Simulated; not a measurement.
# Al2Cl: a trial structure relaxed, part 2 of 3

Where does Al2Cl go from the start given, anti-cadmium chloride type (R-3m, No. 166)?

DFT PBE, scalar-relativistic, plane waves, PAW. Earlier steps stand in the parts before.

## Step 4: The relaxation (candidate A)


Contents of input.yaml:

```yaml
crystal:
  lattice:
    - [1.5460498308, 0.892612286, 6.6916205135]
    - [-1.5460498308, 0.892612286, 6.6916205135]
    - [0.0, -1.785224572, 6.6916205135]
  atoms:
    - { symbol: Al, position: [0.774543639, 0.774543639, 0.774543639] }
    - { symbol: Al, position: [0.225456361, 0.225456361, 0.225456361] }
    - { symbol: Cl, position: [0.0, 0.0, 0.0] }
basis:
  ecutwfc: 420
kpoints:
  mp_grid: { grid: [18, 18, 18] }
hamiltonian:
  xc: pbe
scf:
  occupations: { method: gaussian, width: 0.1 }
output:
  forces: true
  stress: true
  eigenvalues: true
relax:
  adjacent_minimum: "off"
  f_tol: 0.01
  max_steps: 80
  cell: { stress_tol: 0.05 }
```

On the command line:

```
dft run input.yaml --threads 1 --pin off --max-ram 2560MiB --backend cpu --events-out ev --progress --plain --runs-dir out
```

What it wrote:

```text
Warning: RAYON_NUM_THREADS=1 ignored (pool sized by the plan → 1); use --threads N
basis.fft_grid_basis auto: the FFT boxes are laid along the combinations [[1, 0, -1], [0, 1, -1], [0, 0, 1]] of the cell's own vectors, 3.092, 3.092 and 6.926 Å long. The dense box has 24×24×48 points. Along the cell's own vectors, as sized, it would have 48×48×48, 4.00 times as many. Of the 12 symmetry operations that the crystal satisfies within crystal.symmetry.tolerance (time reversal apart; of a slab, those that keep its plane) the dense box along the cell's own vectors carries 12, and the one as laid loses 8 of those. basis.fft_grid_basis: typed keeps the cell's own vectors: state it where this run's energies or levels are differenced outside the engine with another run's, or held beside a run that keeps those vectors.
Engine: dft, x86_64-unknown-linux-gnu
Pseudopotentials: kind: paw
Pseudopotential: Al, paw, valence charge 3, recommended cutoff 420 eV (normal), Al.paw
Pseudopotential: Cl, paw, valence charge 7, recommended cutoff 420 eV (normal), Cl.paw
Functional definition: PBE
  parameter kappa = 0.804
  parameter beta = 0.06672455060314922
  exchange = pbe_x(kappa = kappa, mu = beta*pi^2/3)
  correlation = pbe_c(beta = beta)
Crystal: 3 atoms, lattice volume = 55.408 Å³
Basis set: ecut = 420 eV, 1085 PW (Γ), FFT grids on a1−a3, a2−a3, a3, exchange–correlation on 48×48×96 points (8 copies of the dense FFT grid, shifted against one another)
Bands: 11, of which v1, the nominal top of the filled ones, is band 7 counted from 1 (6 counted from 0)
Symmetry: 12 space group operations
Space group: R-3m (ITA 166), of the structure as read, at distance tolerance 3.8e-5 Å
k-points: 580 of 5832
Non-local potential: Al, projectors of the file, l = 0: 2, l = 1: 2, l = 2: 1
Non-local potential: Cl, projectors of the file, l = 0: 2, l = 1: 2, l = 2: 2
PAW form: soft (Blöchl's): semilocal exchange-correlation on the pseudo side does not see the compensation charge
PAW one-centre angular grid: Al, 110 points (default); XC on 64 Gauss nodes
PAW one-centre angular grid: Cl, 110 points (default); XC on 64 Gauss nodes
Initial density: superposition of atomic densities (neutral atoms: chi_scale 0, normalization atom), corrected by the library's trained network
Initial wavefunctions: pseudopotential atomic-orbital guess
Functional: x = pbe(κ = 0.804, μ = 0.2195149727645171), c = pbe(β = 0.06672455060314922)
SCF iter   1: F=—  HF=-2154.813453 eV  |F-HF|=—  |Δ(HF+E_count)|=         —  Δρ=3.62e-3  dr2=1.99e-2  ethr=1.77e-3  ⟨swp⟩=5.2  Hψ=43327  notcnv=0
preconditioner: auto → none  [metal: Δε(μ)=0.003 eV  Ē_g=9.876 eV  σ=0.100 eV  W_gap=0.02  n_scr=4 (ndim 8)  ℏωp=18.0 eV  f_vac=0.000  D(μ)=0.92/eV (n_scr^D=2)  sad-step TF]
SCF iter   2: F=—  HF=-2154.811120 eV  |F-HF|=—  |Δ(HF+E_count)|=   2.33e-3  Δρ=2.27e-3  dr2=1.07e-2  ethr=1.53e-4  ⟨swp⟩=1.0  Hψ=11020  notcnv=0
SCF iter   3: F=—  HF=-2154.808909 eV  |F-HF|=—  |Δ(HF+E_count)|=   2.21e-3  Δρ=7.94e-4  dr2=6.82e-4  ethr=8.26e-5  ⟨swp⟩=2.0  Hψ=6996  notcnv=0
SCF iter   4: F=—  HF=-2154.808708 eV  |F-HF|=—  |Δ(HF+E_count)|=   2.01e-4  Δρ=1.86e-4  dr2=4.85e-5  ethr=5.25e-6  ⟨swp⟩=2.1  Hψ=9137  notcnv=0
SCF iter   5: F=—  HF=-2154.808694 eV  |F-HF|=—  |Δ(HF+E_count)|=   1.37e-5  Δρ=6.74e-5  dr2=4.29e-6  ethr=3.73e-7  ⟨swp⟩=1.8  Hψ=7130  notcnv=0
SCF iter   6: F=-2154.808693 eV  HF=-2154.808693 eV  |F-HF|=7.39e-8  |Δ(HF+E_count)|=   1.25e-6  Δρ=7.94e-6  dr2=9.19e-8  ethr=7.69e-10  ⟨swp⟩=4.9  Hψ=32065  notcnv=0
SCF 1 converged in 6 iterations: F = -2154.808693 eV  dr2 = 9.19e-8
relax step   1: F+E_penalty+E_count = -2154.80869284 eV  Δ(F+E_penalty+E_count) = +0.000e0 eV  max|allowed force component| = 3.744e-2 eV/Å  Δτ_max = 0.0000 Å  P = +0.007 GPa  Ω = 55.408 Å³  (6 SCF iters, dr2 threshold 1.00e-7 eV, accepted)
Crystal: 3 atoms, lattice volume = 55.528 Å³
Initial density: handed on by an earlier stage of this run
Initial wavefunctions: those handed on with the density
iter 1 solved again at ethr=1.53e-6 eV; its pass at ethr=3.10e-3 eV (dr2=1.98e-4 eV) is discarded
SCF iter   1: F=—  HF=-2154.808825 eV  |F-HF|=—  |Δ(HF+E_count)|=         —  Δρ=4.01e-4  dr2=2.13e-4  ethr=1.53e-6  ⟨swp⟩=2.6  Hψ=45239  notcnv=0
preconditioner: auto → none  [metal: Δε(μ)=0.007 eV  Ē_g=9.831 eV  σ=0.100 eV  W_gap=0.04  n_scr=4 (ndim 8)  ℏωp=18.0 eV  f_vac=0.000  D(μ)=0.98/eV (n_scr^D=2)]
SCF iter   2: F=—  HF=-2154.808761 eV  |F-HF|=—  |Δ(HF+E_count)|=   6.41e-5  Δρ=1.18e-4  dr2=2.57e-5  ethr=1.53e-6  ⟨swp⟩=2.7  Hψ=8933  notcnv=0
SCF iter   3: F=—  HF=-2154.808755 eV  |F-HF|=—  |Δ(HF+E_count)|=   6.37e-6  Δρ=6.69e-5  dr2=3.32e-6  ethr=1.98e-7  ⟨swp⟩=1.9  Hψ=7260  notcnv=0
SCF iter   4: F=—  HF=-2154.808754 eV  |F-HF|=—  |Δ(HF+E_count)|=   8.58e-7  Δρ=1.68e-5  dr2=2.09e-7  ethr=2.55e-8  ⟨swp⟩=1.4  Hψ=7552  notcnv=0
iter 5 did not close the SCF: its close was put off for the readings that it lacked (scf_convergence_deferred on its scf_iter line)
SCF iter   5: F=-2154.808754 eV  HF=-2154.808754 eV  |F-HF|=2.07e-10  |Δ(HF+E_count)|=   4.11e-8  Δρ=2.02e-6  dr2=2.27e-9  ethr=1.61e-9  ⟨swp⟩=2.1  Hψ=9445  notcnv=0
SCF iter   6: F=-2154.808754 eV  HF=-2154.808754 eV  |F-HF|=1.36e-12  |Δ(HF+E_count)|=  2.36e-11  Δρ=1.82e-7  dr2=1.70e-11  ethr=1.75e-11  ⟨swp⟩=1.4  Hψ=18779  notcnv=0
SCF 2 converged in 6 iterations: F = -2154.808754 eV  dr2 = 1.70e-11
relax step   2: F+E_penalty+E_count = -2154.80875404 eV  Δ(F+E_penalty+E_count) = -6.120e-5 eV  max|allowed force component| = 2.526e-2 eV/Å  Δτ_max = 0.0077 Å  P = -0.058 GPa  Ω = 55.528 Å³  energy of the carried Pulay correction = -1.752e-5 eV  (6 SCF iters, dr2 threshold 8.76e-8 eV, accepted)
Crystal: 3 atoms, lattice volume = 55.453 Å³
iter 1 solved again at ethr=3.24e-7 eV; its pass at ethr=3.10e-3 eV (dr2=4.21e-5 eV) is discarded
SCF iter   1: F=—  HF=-2154.808898 eV  |F-HF|=—  |Δ(HF+E_count)|=         —  Δρ=1.74e-4  dr2=4.48e-5  ethr=3.24e-7  ⟨swp⟩=2.5  Hψ=44045  notcnv=0
preconditioner: auto → none  [metal: Δε(μ)=0.005 eV  Ē_g=9.829 eV  σ=0.100 eV  W_gap=0.03  n_scr=4 (ndim 8)  ℏωp=18.0 eV  f_vac=0.000  D(μ)=1.00/eV (n_scr^D=2)]
SCF iter   2: F=—  HF=-2154.808883 eV  |F-HF|=—  |Δ(HF+E_count)|=   1.48e-5  Δρ=5.33e-5  dr2=4.77e-6  ethr=3.24e-7  ⟨swp⟩=2.4  Hψ=8106  notcnv=0
SCF iter   3: F=—  HF=-2154.808883 eV  |F-HF|=—  |Δ(HF+E_count)|=   2.49e-7  Δρ=3.07e-5  dr2=6.21e-7  ethr=3.67e-8  ⟨swp⟩=2.1  Hψ=7989  notcnv=0
iter 4 did not close the SCF: its close was put off for the readings that it lacked (scf_convergence_deferred on its scf_iter line)
SCF iter   4: F=-2154.808883 eV  HF=-2154.808883 eV  |F-HF|=2.38e-9  |Δ(HF+E_count)|=   1.71e-7  Δρ=4.23e-6  dr2=9.41e-9  ethr=4.78e-9  ⟨swp⟩=2.0  Hψ=9146  notcnv=0
iter 5 did not close the SCF: its close was put off for the readings that it lacked (scf_convergence_deferred on its scf_iter line)
SCF iter   5: F=-2154.808883 eV  HF=-2154.808883 eV  |F-HF|=1.52e-10  |Δ(HF+E_count)|=   1.25e-9  Δρ=7.30e-7  dr2=2.80e-10  ethr=7.24e-11  ⟨swp⟩=2.2  Hψ=9427  notcnv=0
SCF iter   6: F=-2154.808883 eV  HF=-2154.808883 eV  |F-HF|=1.82e-12  |Δ(HF+E_count)|=  4.41e-11  Δρ=1.31e-7  dr2=4.99e-12  ethr=2.15e-12  ⟨swp⟩=1.2  Hψ=19384  notcnv=0
SCF 3 converged in 6 iterations: F = -2154.808883 eV  dr2 = 4.99e-12
relax step   3: F+E_penalty+E_count = -2154.80888289 eV  Δ(F+E_penalty+E_count) = -1.288e-4 eV  max|allowed force component| = 5.120e-4 eV/Å  Δτ_max = 0.0031 Å  P = -0.012 GPa  Ω = 55.453 Å³  energy of the carried Pulay correction = -6.539e-6 eV  (6 SCF iters, dr2 threshold 3.99e-8 eV, accepted)
Initial wavefunctions: pseudopotential atomic-orbital guess (no wavefunctions were taken with the density)
iter 1 solved again at ethr=3.86e-7 eV; its pass at ethr=3.10e-3 eV (dr2=5.02e-5 eV) is discarded
SCF iter   1: F=—  HF=-2154.808892 eV  |F-HF|=—  |Δ(HF+E_count)|=         —  Δρ=5.38e-6  dr2=9.70e-10  ethr=3.86e-7  ⟨swp⟩=2.3  Hψ=58518  notcnv=0
eigensolver tolerance schedule: the retry pair's looser diagonalisation over-reported the residual by 51751.49 of it (diagonalisation noise at an unbounded share of the residual, at the tolerance the schedule requests for it); recorded, not acted on — ethr = c·dr2/N_el stays at c = 1.0e-1
preconditioner: auto → none  [metal: Δε(μ)=0.004 eV  Ē_g=9.829 eV  σ=0.100 eV  W_gap=0.02  n_scr=4 (ndim 8)  ℏωp=18.0 eV  f_vac=0.000  D(μ)=0.99/eV (n_scr^D=2)]
SCF iter   2: F=—  HF=-2154.808890 eV  |F-HF|=—  |Δ(HF+E_count)|=   1.25e-6  Δρ=2.73e-6  dr2=4.80e-10  ethr=7.46e-12  ⟨swp⟩=3.2  Hψ=13643  notcnv=0
SCF iter   3: F=—  HF=-2154.808890 eV  |F-HF|=—  |Δ(HF+E_count)|=   9.72e-9  Δρ=1.96e-6  dr2=1.12e-10  ethr=3.69e-12  ⟨swp⟩=1.4  Hψ=6815  notcnv=0
iter 4 did not close the SCF: its close was put off for the readings that it lacked (scf_convergence_deferred on its scf_iter line)
SCF iter   4: F=-2154.808890 eV  HF=-2154.808890 eV  |F-HF|=2.96e-10  |Δ(HF+E_count)|=   1.10e-8  Δρ=3.22e-7  dr2=1.45e-11  ethr=1.00e-12  ⟨swp⟩=2.0  Hψ=10144  notcnv=0
iter 5 did not close the SCF: its close was put off for the readings that it lacked (scf_convergence_deferred on its scf_iter line)
SCF iter   5: F=-2154.808890 eV  HF=-2154.808890 eV  |F-HF|=0.00e0  |Δ(HF+E_count)|=  3.03e-10  Δρ=5.49e-8  dr2=1.50e-12  ethr=1.00e-12  ⟨swp⟩=1.0  Hψ=6380  notcnv=0
iter 6 did not close the SCF: its close was put off for the readings that it lacked (scf_convergence_deferred on its scf_iter line)
SCF iter   6: F=-2154.808890 eV  HF=-2154.808890 eV  |F-HF|=4.55e-13  |Δ(HF+E_count)|=  4.55e-13  Δρ=2.39e-8  dr2=2.64e-13  ethr=1.00e-12  ⟨swp⟩=1.0  Hψ=6380  notcnv=0
iter 7 did not close the SCF: its close was put off for the readings that it lacked (scf_convergence_deferred on its scf_iter line)
SCF iter   7: F=-2154.808890 eV  HF=-2154.808890 eV  |F-HF|=1.36e-12  |Δ(HF+E_count)|=  9.09e-13  Δρ=1.03e-8  dr2=4.98e-14  ethr=1.00e-12  ⟨swp⟩=1.0  Hψ=6380  notcnv=0
SCF iter   8: F=-2154.808890 eV  HF=-2154.808890 eV  |F-HF|=0.00e0  |Δ(HF+E_count)|=  9.09e-13  Δρ=4.97e-9  dr2=1.11e-14  ethr=1.00e-12  ⟨swp⟩=2.9  Hψ=20023  notcnv=0
SCF 4 converged in 8 iterations: F = -2154.808890 eV  dr2 = 1.11e-14
relax step   4: F+E_penalty+E_count = -2154.80889038 eV  Δ(F+E_penalty+E_count) = -7.491e-6 eV  max|allowed force component| = 5.124e-4 eV/Å  Δτ_max = 0.0000 Å  P = -0.012 GPa  Ω = 55.453 Å³  stress off target by 1.24e-2 GPa  SCF on the basis re-selected at this cell (its energy is not comparable with the rows above)  (8 SCF iters)
basis re-selected at this cell: Δ(F+E_penalty+E_count) = -7.491e-6 eV, ΔP = +0.000 GPa vs the last step (what re-selecting the basis moved, of the pressure what is left beyond the Pulay correction that the steps carried, after the strain that the cell walked since its last selection, with what the two solves' SCF thresholds leave and, on support functions, any second-order correction that the steps lacked; it is no measure of the basis error at this ecutwfc). This SCF's stress stands 1.24e-2 GPa from its target on what of the cell is left free (relax.cell.stress_tol is 5.00e-2 GPa) and its largest allowed force component is 5.12e-4 eV/Å (relax.f_tol is 1.00e-2 eV/Å): within both
SCF converged after 8 iterations
Free energy (F): -2154.808890 eV
Harris-Foulkes:  -2154.808890 eV  (|F-HF|=0.00e0)
Internal energy: -2154.803927 eV  (E = F + TS)
E sigma→0 (E₀):  -2154.806409 eV
Entropy (-TS):   -0.004963 eV (-1.654 meV/atom)
Fermi energy:    7.007608 eV
--- Per-component energies (eV) ---
  E_band       = 12.603815
  E_kinetic    = 203.639518
  E_local      = -293.262065  (includes V_loc(G=0)·N_el)
  E_nonlocal   = 49.543036
  E_hartree    = 117.169004
  E_xc         = -185.242666
  E_vxc        = -178.250806  (∫ρ·V_xc dr)
  E_paw        = -1593.101738  (= ΣΔE_a)
  E_vpaw       = -3.403963  (= ΣTr[D̂ρ^β])
  E_aug_tail   = 0.000088  (compensation charges beyond the density's cutoff)
  E_ewald      = -453.549104
  E_smearing   = -0.004963  (= −TS)
  E_closure    = 0.000000  (closes the sum)
  Σ components = -2154.808890   (vs F -2154.808890, Δ=0.00e0)
--- Forces (eV/Å), atoms counted from 1 ---
  atom   1  Al     0.00000000    -0.00000000    -0.00051245
  atom   2  Al    -0.00000000     0.00000000     0.00051245
  atom   3  Cl    -0.00000000     0.00000000     0.00000000
  max |Σ_I F_I| component: 1.39e-17 eV/Å
--- Stress (GPa, compression-positive) ---
       -0.012210      -0.000000       0.000000
       -0.000000      -0.012210      -0.000000
        0.000000      -0.000000      -0.012381
  P = ⅓ Tr σ = -0.0123 GPa (-0.123 kbar)
--- Band table (eV; the first three rows and the last of 580) ---
  k-point 0: bands = ["-10.2252", "-1.5713", "-1.3394", "5.1661", "5.1661", "5.6636", "7.2873", "13.9977", "15.2374", "15.4336", "15.4336"]
  k-point 1: bands = ["-10.1910", "-1.5381", "-1.2574", "4.9218", "5.1247", "5.6766", "7.4314", "14.1450", "14.3026", "15.1148", "15.5628"]
  k-point 2: bands = ["-10.0903", "-1.4209", "-1.0316", "4.3191", "5.0088", "5.7241", "7.7646", "12.9010", "14.4639", "14.4728", "14.9111"]
  k-point 579: bands = ["-10.2179", "-2.6290", "1.4201", "2.0927", "5.1657", "5.1657", "10.6524", "12.4359", "15.8990", "15.8990", "15.9960"]
--- Relaxed structure (3 steps of the walk, 3 accepted, 1 SCFs on fresh bases) ---
  F+E_penalty+E_count = -2154.80889038 eV   max|allowed force component| = 5.124e-4 eV/Å   (the final SCF, on the basis selected at the relaxed cell)
  cell:  # Å, volume = 55.4526 Å³
    - [1.546954524728426, 0.8931346112760675, 6.689232559835725]
    - [-1.546954524728426, 0.8931346112760675, 6.689232559835725]
    - [2.0476200524088437e-34, -1.7862692225521337, 6.689232559835725]
  atoms:
    - { symbol: Al, position: [0.7743151369012786, 0.7743151369012786, 0.7743151369012785] }
    - { symbol: Al, position: [0.22568486309872118, 0.22568486309872118, 0.22568486309872116] }
    - { symbol: Cl, position: [3.6005301798244136e-20, 3.600530179824465e-20, 3.600530179824403e-20] }
```

Run time: 1.9 min. Hardware: 1 thread of Intel Xeon Platinum 8259CL at 2.50GHz (Skylake/Cascade Lake), shared host; peak memory 0.7 GiB.

Step by step:

```csv
step,energy from step 1 (eV/cell),largest force component (eV/Å),pressure (GPa),volume (Å³)
1,0.0000,0.0374,0.01,55.41
2,-0.0001,0.0253,-0.06,55.53
3,-0.0002,0.0005,-0.01,55.45
4,-0.0002,0.0005,-0.01,55.45
```

Step 1 is the start. Step 4 repeats the geometry before it on a plane-wave basis chosen anew for that cell, so its energy need not be comparable with the rows above.

Lengths and angles in the start's conventional setting:

|  | before | after | change |
| --- | --- | --- | --- |
| a (Å) | 3.092 | 3.094 | +0.1 % |
| b (Å) | 3.092 | 3.094 | +0.1 % |
| c (Å) | 20.075 | 20.068 | 0.0 % |
| volume (Å³/atom) | 18.47 | 18.48 | +0.1 % |
| shortest distance (Å) | 2.807 | 2.803 | -0.1 % |
| space group (0.01 Å) | R-3m | R-3m | same |

Forces and stress were held to the start's 12 operations: a distortion of lower symmetry was not tested.

## Step 5: Variant: occupations.method cold, occupations.width 0.3

Contents of input.yaml:

```yaml
crystal:
  lattice:
    - [1.5469545247, 0.8931346113, 6.6892325598]
    - [-1.5469545247, 0.8931346113, 6.6892325598]
    - [0.0, -1.7862692226, 6.6892325598]
  atoms:
    - { symbol: Al, position: [0.7743151369, 0.7743151369, 0.7743151369] }
    - { symbol: Al, position: [0.2256848631, 0.2256848631, 0.2256848631] }
    - { symbol: Cl, position: [0.0, 0.0, 0.0] }
basis:
  ecutwfc: 420
kpoints:
  mp_grid: { grid: [18, 18, 18] }
hamiltonian:
  xc: pbe
scf:
  occupations: { method: cold, width: 0.3 }
output:
  forces: true
  eigenvalues: true
  stress: true
```

On the command line:

```
dft run input.yaml --threads 1 --pin off --max-ram 2560MiB --backend cpu --events-out ev --progress --plain --runs-dir out
```

What it wrote (excerpt; [...] marks lines left out):

```text
Warning: RAYON_NUM_THREADS=1 ignored (pool sized by the plan → 1); use --threads N
[...]
[... 4 set-up lines as earlier in the session ...]
[...]
Crystal: 3 atoms, lattice volume = 55.453 Å³
[...]
  atom   2  Al    -0.00000000    -0.00000000    -0.00769430
  atom   3  Cl     0.00000000     0.00000000     0.00000000
[...]
--- Stress (GPa, compression-positive) ---
        0.057110      -0.000000      -0.000000
       -0.000000       0.057110      -0.000000
       -0.000000      -0.000000      -0.094817
  P = ⅓ Tr σ = 0.0065 GPa (0.065 kbar)
--- Band table (eV; the first three rows and the last of 580) ---
  k-point 0: bands = ["-10.2300", "-1.5684", "-1.3416", "5.1614", "5.1614", "5.6625", "7.2876", "13.9944", "15.2361", "15.4342", "15.4342"]
[...]
```

Wall time 24 s (1 thread of Intel Xeon Platinum 8259CL at 2.50GHz (Skylake/Cascade Lake), shared host); peak memory 0.63 GiB.

| run | ending | energy change | pressure (GPa) | gap (eV) | force (eV/Å) | cycles | time |
| --- | --- | --- | --- | --- | --- | --- | --- |
| step 4 | converged | 0 | 0.0 | 0.00 | 0.00 | - | 1.9 min |
| variant | converged | +0.1 meV/atom (σ→0) | 0.0 | 0.00 | 0.01 | 6 | 24 s |

Changing the smearing hardly moves the energy: +0.1 meV/atom.

## Step 6: Reference for the rattle test (candidate A)

Contents of input.yaml:

```yaml
crystal:
  lattice:
    - [-3.0939090495, 0.0, 0.0]
    - [0.0, 5.3588076677, 0.0]
    - [1.5469545247, -0.8931346113, -6.6892325598]
  atoms:
    - { symbol: Al, position: [0.8385272946, 0.6128424315, 0.6770545893] }
    - { symbol: Al, position: [0.3385272946, 0.1128424315, 0.6770545893] }
    - { symbol: Al, position: [0.6614727054, 0.8871575685, 0.3229454107] }
    - { symbol: Al, position: [0.1614727054, 0.3871575685, 0.3229454107] }
    - { symbol: Cl, position: [1.0, 1.0, 1.0] }
    - { symbol: Cl, position: [0.5, 0.5, 0.0] }
basis:
  ecutwfc: 420
kpoints:
  mp_grid: { grid: [8, 4, 8] }
hamiltonian:
  xc: pbe
scf:
  occupations: { method: gaussian, width: 0.1 }
output:
  forces: true
  stress: true
  eigenvalues: true
```

On the command line:

```
dft run input.yaml --threads 1 --pin off --max-ram 2560MiB --backend cpu --events-out ev --progress --plain --runs-dir out
```

What it wrote (excerpt; [...] marks lines left out):

```text
Warning: RAYON_NUM_THREADS=1 ignored (pool sized by the plan → 1); use --threads N
[...]
[... 4 set-up lines as earlier in the session ...]
[...]
Crystal: 6 atoms, lattice volume = 110.905 Å³
[...]
  atom   6  Cl     0.00000000     0.00000000     0.00000000
[...]
--- Stress (GPa, compression-positive) ---
        0.087436      -0.000000      -0.000000
       -0.000000       0.973415      -0.116551
       -0.000000      -0.116552      -0.861780
  P = ⅓ Tr σ = 0.0664 GPa (0.664 kbar)
--- Band table (eV; the first three rows and the last of 78) ---
  k-point 0: bands = ["-10.2437", "-8.8232", "-1.5578", "-1.3477", "-0.1808", "1.3530", "3.0248", "4.0086", "4.2472", "5.1458", "5.1480", "5.6601", "5.7222", "7.2891", "8.7866", "9.8295", "11.8268", "12.8184", "13.2237"]
[...]
```

It took 9.9 s on 1 thread of Intel Xeon Platinum 8259CL at 2.50GHz (Skylake/Cascade Lake), shared host; peak memory 0.48 GiB.

The cell is 2 times the relaxed one, so that distortions of longer period can show.

[end of part 2 of 3]
